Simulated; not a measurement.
**MnPSe3: a trial structure relaxed**

Aim: relax MnPSe3 from this start, cubic perovskite type (Pm-3m, No. 221), and see where it ends.

Computed with an electronic-structure code (DFT PBE, scalar-relativistic, plane waves, PAW, unless a step's input says otherwise).

## Step 1: The structure to begin with

It takes space group Pm-3m (No. 221, cubic). The conventional cell has a = 4.923 Å, b = 4.923 Å, c = 4.923 Å, α = 90.00°, β = 90.00°, γ = 90.00°. Mn (site symmetry m-3m) is surrounded by 12 Se at 3.48 Å. Around P (site symmetry m-3m) lie 6 Se at 2.46 Å. Around Se (site symmetry 4/mmm) lie 2 P at 2.46 Å and 4 Mn at 3.48 Å and 8 Se at 3.48 Å.

Coordinates:

```
Mn P Se
1.0
     4.92349    0.00000    0.00000
     0.00000    4.92349    0.00000
     0.00000    0.00000    4.92349
Mn P Se
1 1 3
Direct
  0.00000 0.00000 0.00000
  0.50000 0.50000 0.50000
  0.00000 0.50000 0.50000
  0.50000 0.00000 0.50000
  0.50000 0.50000 0.00000
```

## Step 2: A first look at the start

File input.yaml:

```yaml
crystal:
  lattice:
    - [4.9234915794, 0.0, 0.0]
    - [0.0, 4.9234915794, 0.0]
    - [0.0, 0.0, 4.9234915794]
  atoms:
    - { symbol: Mn, position: [0.0, 0.0, 0.0], spin: 4.0 }
    - { symbol: P, position: [0.5, 0.5, 0.5] }
    - { symbol: Se, position: [0.0, 0.5, 0.5] }
    - { symbol: Se, position: [0.5, 0.0, 0.5] }
    - { symbol: Se, position: [0.5, 0.5, 0.0] }
basis:
  ecutwfc: 420
kpoints:
  mp_grid: { grid: [4, 4, 4] }
hamiltonian:
  xc: pbe
scf:
  occupations: { method: gaussian, width: 0.1 }
  lower_state_search: "off"
output:
  forces: true
  stress: true
  eigenvalues: true
  populations: true
magnetization:
  spin_polarized: true
```

Command:

```bash
$ dft run input.yaml --threads 1 --pin off --max-ram 2560MiB --backend cpu --events-out ev --progress --plain --runs-dir out
```

Standard output, shortened:

```text
Warning: RAYON_NUM_THREADS=1 ignored (pool sized by the plan → 1); use --threads N
[...]
Pseudopotentials: kind: paw
Pseudopotential: Mn, paw, valence charge 15, recommended cutoff 420 eV (normal), Mn.paw
Pseudopotential: P, paw, valence charge 5, recommended cutoff 420 eV (normal), P.paw
Pseudopotential: Se, paw, valence charge 16, recommended cutoff 420 eV (normal), Se.paw
Functional definition: PBE
[...]
Crystal: 5 atoms, lattice volume = 119.349 Å³
Basis set: ecut = 420 eV, 2325 PW (Γ), exchange–correlation on 72×72×72 points (8 copies of the dense FFT grid, shifted against one another)
Bands: 44, of which v1, the nominal top of the filled ones, is band 34 counted from 1 (33 counted from 0)
Symmetry: 48 space group operations
Space group: Pm-3m (ITA 221), of the structure as read, at distance tolerance 4.9e-5 Å
Magnetic group: BNS 221.92 (UNI 1594), of the structure as read, at distance tolerance 4.9e-5 Å
k-points: 10 of 64
[...]
Starting moments: Σ|m| = 4 μB on 1 of 5 sites
[...]
SCF iter   1: F=—  HF=-21072.337040 eV  |F-HF|=—  |Δ(HF+E_count)|=         —  Δρ=2.98e-1 (↑7.20e-2 ↓2.98e-1)  dr2=2.27e2  dr2_m=1.49e1  M=0.360 μB ∫|m|=0.382 μB  β_m=0.30  ethr=3.10e-3  ⟨swp⟩=6.3  Hψ=3240  notcnv=0
[...]
spin=Collinear: Kerker preconditioning applied to the charge; magnetization (m = ρ↑ − ρ↓) channel mixes plain (no charge-response kernel on spin).
[...]
SCF converged after 13 iterations
Magnetization: 4.7773 μB (36.3887 up, 31.6113 down)
Absolute magnetization: 5.2597 μB (∫|ρ↑−ρ↓|, with the PAW one-centre terms)
Spin contamination: 0.3890 ħ² per cell (⟨S²⟩ above its minimum at these occupations)
Per-site moments (μB) at R_I (Å): [(4.776037156037252, 1.4360916416997997), (0.0841210422433477, 1.01547013825125), (-0.04884831136728646, 1.01547013825125), (-0.048848311367287046, 1.01547013825125), (-0.04884831136728672, 1.01547013825125)]
Free energy (F): -21058.882267 eV
[...]
E sigma→0 (E₀):  -21058.866383 eV
Entropy (-TS):   -0.031768 eV (-6.354 meV/atom)
Fermi energy:    7.624934 eV
[...]
--- Forces (eV/Å), atoms counted from 1 ---
  atom   1  Mn    -0.00000000     0.00000000    -0.00000000
  atom   2  P      0.00000000     0.00000000     0.00000000
  atom   3  Se     0.00000000     0.00000000     0.00000000
  atom   4  Se    -0.00000000    -0.00000000     0.00000000
  atom   5  Se    -0.00000000    -0.00000000    -0.00000000
[...]
--- Stress (GPa, compression-positive) ---
       -2.135159       0.000000       0.000000
        0.000000      -2.135159       0.000000
        0.000000       0.000000      -2.135159
  P = ⅓ Tr σ = -2.1352 GPa (-21.352 kbar)
--- Band table (eV; the first three rows and the last of 20) ---
[...]
--- Löwdin populations: 5 sites ---
  site symbol       q [e]    m [muB]
     0     Mn     13.9682     4.8817
     1      P      4.6269     0.1319
     2     Se     16.3410    -0.0905
     3     Se     16.3410    -0.0905
     4     Se     16.3410    -0.0905
  spilling = 0.005614 (of n_electrons = 68.000000)
```

Run time: 7.3 s. Hardware: 1 thread of Oxide Virtual Turin-like (Zen 5), shared host; peak memory 0.48 GiB.

Site by site:

| atom | moment in the atom's sphere (μB) | Löwdin electrons |
| --- | --- | --- |
| Mn1 | 4.78 | 13.97 |
| P2 | 0.08 | 4.63 |
| Se3 | -0.05 | 16.34 |
| Se4 | -0.05 | 16.34 |
| Se5 | -0.05 | 16.34 |

The Löwdin counts miss 0.38 of the 68 electrons, which the atomic orbitals do not span, so they are no charges.

The probe gives pressure -2.1 GPa, largest force 0.00 eV/Å, gap on this mesh none (metal). By this gap the next run takes a mesh of 8×8×8.

## Step 3: The relaxation

Changes to input.yaml since step 2:

```diff
@@ -6,3 +6,3 @@
   atoms:
-    - { symbol: Mn, position: [0.0, 0.0, 0.0], spin: 4.0 }
+    - { symbol: Mn, position: [0.0, 0.0, 0.0], spin: 5.25 }
     - { symbol: P, position: [0.5, 0.5, 0.5] }
@@ -14,3 +14,3 @@
 kpoints:
-  mp_grid: { grid: [4, 4, 4] }
+  mp_grid: { grid: [8, 8, 8] }
 hamiltonian:
@@ -19,3 +19,2 @@
   occupations: { method: gaussian, width: 0.1 }
-  lower_state_search: "off"
 output:
@@ -27 +26,6 @@
   spin_polarized: true
+relax:
+  adjacent_minimum: "off"
+  f_tol: 0.01
+  max_steps: 80
+  cell: { stress_tol: 0.05 }
```

Command:

```bash
$ dft run input.yaml --threads 1 --pin off --max-ram 2560MiB --backend cpu --events-out ev --progress --plain --runs-dir out
```

Standard output:

```text
Warning: where an SCF of this run starts from atoms to list the orders of its open shells, Mn (site 0, from 0) starts with 5.00 μB on its 3d shell, in the place of the 5.25 μB that the deck gives it: its open shells can hold no more by Hund's first rule. To start from spheres of the given moment, type scf.initial_density.shell_occupations: []
Warning: RAYON_NUM_THREADS=1 ignored (pool sized by the plan → 1); use --threads N
Engine: dft, x86_64-unknown-linux-gnu
Pseudopotentials: kind: paw
Pseudopotential: Mn, paw, valence charge 15, recommended cutoff 420 eV (normal), Mn.paw
Pseudopotential: P, paw, valence charge 5, recommended cutoff 420 eV (normal), P.paw
Pseudopotential: Se, paw, valence charge 16, recommended cutoff 420 eV (normal), Se.paw
Functional definition: PBE
  parameter kappa = 0.804
  parameter beta = 0.06672455060314922
  exchange = pbe_x(kappa = kappa, mu = beta*pi^2/3)
  correlation = pbe_c(beta = beta)
Crystal: 5 atoms, lattice volume = 119.349 Å³
Basis set: ecut = 420 eV, 2325 PW (Γ), exchange–correlation on 72×72×72 points (8 copies of the dense FFT grid, shifted against one another)
Bands: 44, of which v1, the nominal top of the filled ones, is band 34 counted from 1 (33 counted from 0)
Symmetry: 48 space group operations
Space group: Pm-3m (ITA 221), of the structure as read, at distance tolerance 4.9e-5 Å
Magnetic group: BNS 221.92 (UNI 1594), of the structure as read, at distance tolerance 4.9e-5 Å
k-points: 35 of 512
Non-local potential: Mn, projectors of the file, l = 0: 3, l = 1: 2, l = 2: 3, l = 3: 1
Non-local potential: P, projectors of the file, l = 0: 2, l = 1: 2, l = 2: 2
Non-local potential: Se, projectors of the file, l = 0: 2, l = 1: 2, l = 2: 3, l = 3: 1
PAW form: soft (Blöchl's): semilocal exchange-correlation on the pseudo side does not see the compensation charge
PAW one-centre angular grid: Mn, 590 points (default); XC on 64 Gauss nodes
PAW one-centre angular grid: P, 110 points (default); XC on 64 Gauss nodes
PAW one-centre angular grid: Se, 590 points (default); XC on 64 Gauss nodes
Initial density: superposition of atomic densities (chi_scale 0.1, normalization cell, long waves kept (reshape's long-wave potential 0.02 eV rms))
Starting moments: Σ|m| = 5.25 μB on 1 of 5 sites
Initial wavefunctions: pseudopotential atomic-orbital guess
Functional: x = pbe(κ = 0.804, μ = 0.2195149727645171), c = pbe(β = 0.06672455060314922)
SCF iter   1: F=—  HF=-21060.126243 eV  |F-HF|=—  |Δ(HF+E_count)|=         —  Δρ=5.82e-2 (↑3.80e-2 ↓5.82e-2)  dr2=1.40e1  dr2_m=1.44e-1  M=4.564 μB ∫|m|=4.574 μB  β_m=0.30  ethr=3.10e-3  ⟨swp⟩=6.4  Hψ=11307  notcnv=0  defer=4
Mixer restart at iter 1: flushing history
preconditioner: auto → Kerker (q_TF=auto, 2.484 Å⁻¹)  [metal: Δε(μ)=0.003 eV  Ē_g=8.435 eV  σ=0.100 eV  W_gap=0.02  n_scr=26 (ndim 8)  ℏωp=18.6 eV  f_vac=0.002  D(μ)=7.23/eV (n_scr^D=80)]
spin=Collinear: Kerker preconditioning applied to the charge; magnetization (m = ρ↑ − ρ↓) channel mixes plain (no charge-response kernel on spin).
SCF iter   2: F=—  HF=-21059.524564 eV  |F-HF|=—  |Δ(HF+E_count)|=   6.02e-1  Δρ=2.06e-2 (↑1.43e-2 ↓2.06e-2)  dr2=2.43e0  dr2_m=1.68e-2  M=4.805 μB ∫|m|=4.821 μB  β_m=0.37  ethr=3.10e-3  ⟨swp⟩=3.1  Hψ=6819  notcnv=0  defer=176
SCF iter   3: F=—  HF=-21059.262522 eV  |F-HF|=—  |Δ(HF+E_count)|=   2.62e-1  Δρ=7.76e-3 (↑7.10e-3 ↓7.76e-3)  dr2=3.64e-1  dr2_m=2.78e-3  M=4.853 μB ∫|m|=4.866 μB  β_m=0.55  ethr=3.10e-3  ⟨swp⟩=2.0  Hψ=4400  notcnv=0  defer=213
SCF iter   4: F=—  HF=-21059.164601 eV  |F-HF|=—  |Δ(HF+E_count)|=   9.79e-2  Δρ=5.43e-3 (↑2.03e-3 ↓5.43e-3)  dr2=4.45e-2  dr2_m=4.75e-3  M=4.901 μB ∫|m|=4.913 μB  β_m=0.78  ethr=5.35e-4  ⟨swp⟩=2.5  Hψ=4514  notcnv=0  defer=218
SCF iter   5: F=—  HF=-21059.197795 eV  |F-HF|=—  |Δ(HF+E_count)|=         —  Δρ=3.43e-3 (↑7.32e-4 ↓3.43e-3)  dr2=2.39e-2  dr2_m=2.70e-3  M=4.923 μB ∫|m|=4.943 μB  β_m=0.78  ethr=6.54e-5  ⟨swp⟩=2.0  Hψ=3939  notcnv=0  defer=218
Mixer restart at iter 5: flushing history
SCF iter   6: F=—  HF=-21059.200295 eV  |F-HF|=—  |Δ(HF+E_count)|=   2.50e-3  Δρ=1.75e-3 (↑1.75e-3 ↓5.74e-4)  dr2=2.49e-3  dr2_m=9.02e-4  M=4.918 μB ∫|m|=4.943 μB  β_m=0.78  ethr=3.52e-5  ⟨swp⟩=2.0  Hψ=5429  notcnv=0  defer=218
SCF iter   7: F=—  HF=-21059.198826 eV  |F-HF|=—  |Δ(HF+E_count)|=   1.47e-3  Δρ=6.78e-4 (↑5.72e-4 ↓6.78e-4)  dr2=2.85e-3  dr2_m=2.68e-5  M=4.918 μB ∫|m|=4.950 μB  β_m=0.72  ethr=3.66e-6  ⟨swp⟩=2.5  Hψ=5959  notcnv=0  defer=217
SCF iter   8: F=—  HF=-21059.198246 eV  |F-HF|=—  |Δ(HF+E_count)|=   5.80e-4  Δρ=3.39e-4 (↑1.55e-4 ↓3.39e-4)  dr2=1.39e-4  dr2_m=3.02e-5  M=4.911 μB ∫|m|=4.947 μB  β_m=0.86  ethr=3.66e-6  ⟨swp⟩=2.0  Hψ=4994  notcnv=0  defer=217
SCF iter   9: F=—  HF=-21059.198407 eV  |F-HF|=—  |Δ(HF+E_count)|=   1.61e-4  Δρ=9.34e-5 (↑6.12e-5 ↓9.34e-5)  dr2=5.84e-5  dr2_m=5.03e-7  M=4.909 μB ∫|m|=4.946 μB  β_m=0.81  ethr=2.04e-7  ⟨swp⟩=2.8  Hψ=5643  notcnv=0  defer=217
SCF iter  10: F=—  HF=-21059.198416 eV  |F-HF|=—  |Δ(HF+E_count)|=   9.25e-6  Δρ=6.07e-5 (↑3.75e-5 ↓6.07e-5)  dr2=1.30e-5  dr2_m=4.12e-7  M=4.908 μB ∫|m|=4.946 μB  β_m=0.87  ethr=8.59e-8  ⟨swp⟩=3.0  Hψ=5551  notcnv=0  defer=217
SCF iter  11: F=—  HF=-21059.198419 eV  |F-HF|=—  |Δ(HF+E_count)|=   2.64e-6  Δρ=8.96e-6 (↑8.96e-6 ↓8.39e-6)  dr2=3.99e-7  dr2_m=5.41e-9  M=4.907 μB ∫|m|=4.947 μB  β_m=0.89  ethr=1.91e-8  ⟨swp⟩=2.7  Hψ=5121  notcnv=0  defer=217
SCF iter  12: F=—  HF=-21059.198419 eV  |F-HF|=—  |Δ(HF+E_count)|=   2.65e-7  Δρ=6.00e-6 (↑3.59e-6 ↓6.00e-6)  dr2=1.73e-7  dr2_m=4.79e-9  M=4.907 μB ∫|m|=4.947 μB  β_m=0.94  ethr=5.87e-10  ⟨swp⟩=2.0  Hψ=5292  notcnv=0  defer=217
SCF iter  13: F=—  HF=-21059.198419 eV  |F-HF|=—  |Δ(HF+E_count)|=   7.46e-8  Δρ=3.07e-6 (↑2.35e-6 ↓3.07e-6)  dr2=4.45e-8  dr2_m=4.18e-10  M=4.907 μB ∫|m|=4.947 μB  β_m=0.97  ethr=2.54e-10  ⟨swp⟩=2.1  Hψ=3776  notcnv=0  defer=217
SCF iter  14: F=-21059.198419 eV  HF=-21059.198419 eV  |F-HF|=2.76e-10  |Δ(HF+E_count)|=   4.91e-9  Δρ=6.53e-7 (↑4.51e-7 ↓6.53e-7)  dr2=6.97e-10  dr2_m=2.22e-10  M=4.907 μB ∫|m|=4.947 μB  ethr=6.54e-11  ⟨swp⟩=8.4  Hψ=13767  notcnv=0
SCF 1 converged in 14 iterations: F = -21059.198419 eV  dr2 = 6.97e-10
relax step   1: F+E_penalty+E_count = -21059.19841896 eV  Δ(F+E_penalty+E_count) = +0.000e0 eV  max|allowed force component| = 4.799e-30 eV/Å  Δτ_max = 0.0000 Å  P = -2.669 GPa  Ω = 119.349 Å³  (14 SCF iters, dr2 threshold 1.00e-7 eV, accepted)
[... 17 lines left out ...]
relax step   2: F+E_penalty+E_count = -21059.25085487 eV  Δ(F+E_penalty+E_count) = -5.244e-2 eV  max|allowed force component| = 8.677e-31 eV/Å  Δτ_max = 0.0000 Å  P = -0.592 GPa  Ω = 114.386 Å³  energy of the carried Pulay correction = +6.587e-4 eV  (8 SCF iters, dr2 threshold 5.00e-7 eV, accepted)
[... 13 lines left out ...]
relax step   3: F+E_penalty+E_count = -21059.25329936 eV  Δ(F+E_penalty+E_count) = -2.444e-3 eV  max|allowed force component| = 3.340e-30 eV/Å  Δτ_max = 0.0000 Å  P = +0.058 GPa  Ω = 113.046 Å³  energy of the carried Pulay correction = +8.413e-4 eV  (7 SCF iters, dr2 threshold 5.00e-7 eV, accepted)
[... 12 lines left out ...]
relax step   4: F+E_penalty+E_count = -21059.25330392 eV  Δ(F+E_penalty+E_count) = -4.561e-6 eV  max|allowed force component| = 2.104e-30 eV/Å  Δτ_max = 0.0000 Å  P = -0.001 GPa  Ω = 113.164 Å³  energy of the carried Pulay correction = +8.252e-4 eV  (7 SCF iters, dr2 threshold 8.29e-9 eV, accepted)
[... 14 lines left out ...]
relax step   5: F+E_penalty+E_count = -21059.25249597 eV  Δ(F+E_penalty+E_count) = +8.080e-4 eV  max|allowed force component| = 1.026e-30 eV/Å  Δτ_max = 0.0000 Å  P = -0.002 GPa  Ω = 113.164 Å³  stress off target by 1.79e-3 GPa  SCF on the basis re-selected at this cell (its energy is not comparable with the rows above)  (9 SCF iters)
basis re-selected at this cell: Δ(F+E_penalty+E_count) = +8.080e-4 eV, ΔP = -0.001 GPa vs the last step (what re-selecting the basis moved, of the pressure what is left beyond the Pulay correction that the steps carried, after the strain that the cell walked since its last selection, with what the two solves' SCF thresholds leave and, on support functions, any second-order correction that the steps lacked; it is no measure of the basis error at this ecutwfc). This SCF's stress stands 1.79e-3 GPa from its target on what of the cell is left free (relax.cell.stress_tol is 5.00e-2 GPa) and its largest allowed force component is 1.03e-30 eV/Å (relax.f_tol is 1.00e-2 eV/Å): within both
SCF converged after 9 iterations
Magnetization: 4.9012 μB (36.4506 up, 31.5494 down)
Absolute magnetization: 4.9197 μB (∫|ρ↑−ρ↓|, with the PAW one-centre terms)
Spin contamination: 0.2043 ħ² per cell (⟨S²⟩ above its minimum at these occupations)
Per-site moments (μB) at R_I (Å): [(4.729275254435482, 1.410841133121982), (0.017585454014153786, 0.997615332407466), (0.006358749335493322, 0.997615332407466), (0.006358749335493252, 0.997615332407466), (0.006358749335493254, 0.997615332407466)]
Free energy (F): -21059.252496 eV
Harris-Foulkes:  -21059.252496 eV  (|F-HF|=1.46e-11)
Internal energy: -21059.232478 eV  (E = F + TS)
E sigma→0 (E₀):  -21059.242487 eV
Entropy (-TS):   -0.020018 eV (-4.004 meV/atom)
Fermi energy:    8.394183 eV
--- Per-component energies (eV) ---
  E_band       = -1468.802154
  E_kinetic    = 721.048766
  E_local      = -9588.101371  (includes V_loc(G=0)·N_el)
  E_nonlocal   = -1496.007643
  E_hartree    = 4527.069238
  E_xc         = -481.831904
  E_vxc        = -492.894170  (∫ρ·V_xc dr)
  E_paw        = -7613.974394  (= ΣΔE_a)
  E_vpaw       = 333.015779  (= ΣTr[D̂ρ^β])
  E_aug_tail   = -0.001812  (compensation charges beyond the density's cutoff)
  E_ewald      = -7127.433358
  E_smearing   = -0.020018  (= −TS)
  E_closure    = -0.000000  (closes the sum)
  Σ components = -21059.252496   (vs F -21059.252496, Δ=0.00e0)
--- Forces (eV/Å), atoms counted from 1 ---
  atom   1  Mn     0.00000000    -0.00000000    -0.00000000
  atom   2  P      0.00000000     0.00000000    -0.00000000
  atom   3  Se     0.00000000    -0.00000000     0.00000000
  atom   4  Se    -0.00000000    -0.00000000    -0.00000000
  atom   5  Se     0.00000000    -0.00000000     0.00000000
  max |Σ_I F_I| component: 1.84e-30 eV/Å
--- Stress (GPa, compression-positive) ---
       -0.001786      -0.000000       0.000000
       -0.000000      -0.001786       0.000000
        0.000000       0.000000      -0.001786
  P = ⅓ Tr σ = -0.0018 GPa (-0.018 kbar)
--- Band table (eV; the first three rows and the last of 70) ---
  k-point 0 ↑: bands = ["-73.9626", "-42.7097", "-42.7097", "-42.7097", "-39.2201", "-39.2174", "-39.2174", "-39.1751", "-39.1751", "-39.1751", "-39.1712", "-39.1712", "-39.1712", "-39.0550", "-39.0550", "-39.0550", "-39.0550", "-39.0550", "-39.0532", "-7.1187", "-3.5730", "-3.5730", "1.2976", "1.6794", "1.6794", "1.6794", "5.0322", "5.0322", "5.0540", "5.0540", "5.0540", "7.3140", "7.3140", "7.3140", "7.4815", "7.4815", "7.4815", "7.9592", "13.0888", "13.0888", "13.0888", "14.2459", "14.2459", "15.2016"]
[... 3 lines left out ...]
--- Relaxed structure (4 steps of the walk, 4 accepted, 1 SCFs on fresh bases) ---
  F+E_penalty+E_count = -21059.25249597 eV   max|allowed force component| = 1.026e-30 eV/Å   (the final SCF, on the basis selected at the relaxed cell)
  cell:  # Å, volume = 113.1638 Å³
    - [4.836922823793775, -1.6851887013388314e-34, 1.2839532962581574e-34]
    - [-2.32716534946791e-34, 4.836922823793775, -6.419766481290787e-35]
    - [1.2839532962581574e-34, -6.419766481290787e-35, 4.836922823793775]
  atoms:
    - { symbol: Mn, position: [-6.92699660037784e-37, 3.259763105914746e-37, 1.1409170871005031e-36] }
    - { symbol: P, position: [0.5, 0.5, 0.5] }
    - { symbol: Se, position: [-6.926996600319468e-37, 0.5, 0.5] }
    - { symbol: Se, position: [0.5, -4.889644658980075e-37, 0.5] }
    - { symbol: Se, position: [0.5, 0.5, -6.926996600267669e-37] }
--- Löwdin populations: 5 sites ---
  site symbol       q [e]    m [muB]
     0     Mn     13.9816     4.8261
     1      P      4.6257     0.0295
     2     Se     16.3285     0.0062
     3     Se     16.3285     0.0062
     4     Se     16.3285     0.0062
  spilling = 0.005987 (of n_electrons = 68.000000)
```

It took 93 s on 1 thread of Oxide Virtual Turin-like (Zen 5), shared host; peak memory 0.65 GiB.

The steps of the relaxation:

```csv
step,energy from step 1 (eV/cell),largest force component (eV/Å),pressure (GPa),volume (Å³)
1,0.0000,0.0000,-2.67,119.35
2,-0.0524,0.0000,-0.59,114.39
3,-0.0549,0.0000,0.06,113.05
4,-0.0549,0.0000,0.00,113.16
5,-0.0541,0.0000,0.00,113.16
```

Step 1 is the start. Step 5 repeats the geometry before it on a plane-wave basis chosen anew for that cell, so its energy need not be comparable with the rows above.

|  | before | after | change |
| --- | --- | --- | --- |
| a (Å) | 4.923 | 4.837 | -1.8 % |
| b (Å) | 4.923 | 4.837 | -1.8 % |
| c (Å) | 4.923 | 4.837 | -1.8 % |
| volume (Å³/atom) | 23.87 | 22.63 | -5.2 % |
| shortest distance (Å) | 2.462 | 2.418 | -1.8 % |
| space group (0.01 Å) | Pm-3m | Pm-3m | same |

Forces and stress were held to the start's 48 operations: a distortion of lower symmetry was not tested.

Per atom:

| atom | moment in the atom's sphere (μB) | Löwdin electrons |
| --- | --- | --- |
| Mn1 | 4.73 | 13.98 |
| P2 | 0.02 | 4.63 |
| Se3 | 0.01 | 16.33 |
| Se4 | 0.01 | 16.33 |
| Se5 | 0.01 | 16.33 |

The Löwdin counts miss 0.41 of the 68 electrons, which the atomic orbitals do not span, so they are no charges.

## Step 4: Changing settings: starting moments

File input.yaml:

```yaml
crystal:
  lattice:
    - [4.8369228238, 0.0, 0.0]
    - [0.0, 4.8369228238, 0.0]
    - [0.0, 0.0, 4.8369228238]
  atoms:
    - { symbol: Mn, position: [0.0, 0.0, 0.0], spin: 1.0 }
    - { symbol: P, position: [0.5, 0.5, 0.5], spin: -2.0 }
    - { symbol: Se, position: [0.0, 0.5, 0.5], spin: -1.0 }
    - { symbol: Se, position: [0.5, 0.0, 0.5], spin: -1.0 }
    - { symbol: Se, position: [0.5, 0.5, 0.0], spin: 4.0 }
basis:
  ecutwfc: 420
kpoints:
  mp_grid: { grid: [8, 8, 8] }
hamiltonian:
  xc: pbe
scf:
  occupations: { method: gaussian, width: 0.1 }
output:
  forces: true
  eigenvalues: true
  stress: true
magnetization:
  spin_polarized: true
```

Command:

```bash
$ dft run input.yaml --threads 1 --pin off --max-ram 2560MiB --backend cpu --events-out ev --progress --plain --runs-dir out
```

Standard output, shortened:

```text
Warning: where an SCF of this run starts from atoms to list the orders of its open shells, Se (site 4, from 0) starts with 2.00 μB on its 4p shell, in the place of the 4.00 μB that the deck gives it: its open shells can hold no more by Hund's first rule. To start from spheres of the given [...]
Warning: RAYON_NUM_THREADS=1 ignored (pool sized by the plan → 1); use --threads N
[...]
Pseudopotentials: kind: paw
Pseudopotential: Mn, paw, valence charge 15, recommended cutoff 420 eV (normal), Mn.paw
Pseudopotential: P, paw, valence charge 5, recommended cutoff 420 eV (normal), P.paw
Pseudopotential: Se, paw, valence charge 16, recommended cutoff 420 eV (normal), Se.paw
Functional definition: PBE
[...]
Crystal: 5 atoms, lattice volume = 113.164 Å³
Basis set: ecut = 420 eV, 2205 PW (Γ), exchange–correlation on 72×72×72 points (8 copies of the dense FFT grid, shifted against one another)
Bands: 47, of which v1, the nominal top of the filled ones, is band 34 counted from 1 (33 counted from 0)
Symmetry: 16 space group operations
[...]
SCF converged after 14 iterations
Magnetization: 4.9012 μB (36.4506 up, 31.5494 down)
Absolute magnetization: 4.9197 μB (∫|ρ↑−ρ↓|, with the PAW one-centre terms)
Spin contamination: 0.2043 ħ² per cell (⟨S²⟩ above its minimum at these occupations)
Per-site moments (μB) at R_I (Å): [(4.729266382352569, 1.4108411331237978), (0.01758256492246391, 0.99761533240875), (0.006360933181453581, 0.99761533240875), (0.0063609331814535475, 0.99761533240875), (0.006362754544538875, 0.99761533240875)]
Free energy (F): -21059.252496 eV
[...]
E sigma→0 (E₀):  -21059.242487 eV
Entropy (-TS):   -0.020018 eV (-4.004 meV/atom)
Fermi energy:    8.394190 eV
[...]
--- Forces (eV/Å), atoms counted from 1 ---
  atom   1  Mn    -0.00000000    -0.00000000     0.00000000
  atom   2  P      0.00000000     0.00000000     0.00000000
  atom   3  Se     0.00000000     0.00000000     0.00000000
  atom   4  Se     0.00000000     0.00000000     0.00000000
  atom   5  Se     0.00000000     0.00000000     0.00000000
[...]
--- Stress (GPa, compression-positive) ---
       -0.002001       0.000000       0.000000
        0.000000      -0.002001       0.000000
        0.000000       0.000000      -0.001749
  P = ⅓ Tr σ = -0.0019 GPa (-0.019 kbar)
--- Band table (eV; the first three rows and the last of 150) ---
[...]
```

Wall time 43 s (1 thread of Oxide Virtual Turin-like (Zen 5), shared host); peak memory 0.86 GiB.

| run | ending | energy change | pressure (GPa) | gap (eV) | abs. moment (μB) | force (eV/Å) | cycles | time |
| --- | --- | --- | --- | --- | --- | --- | --- | --- |
| step 3 | converged | 0 | 0.0 | 0.00 | 4.92 | 0.00 | - | 93 s |
| variant | converged | 0.0 meV/atom | 0.0 | 0.00 | 4.92 | 0.00 | 14 | 43 s |

The changed input (spin start) leaves the energy the same to the digits printed.

[end of part 1 of 2]
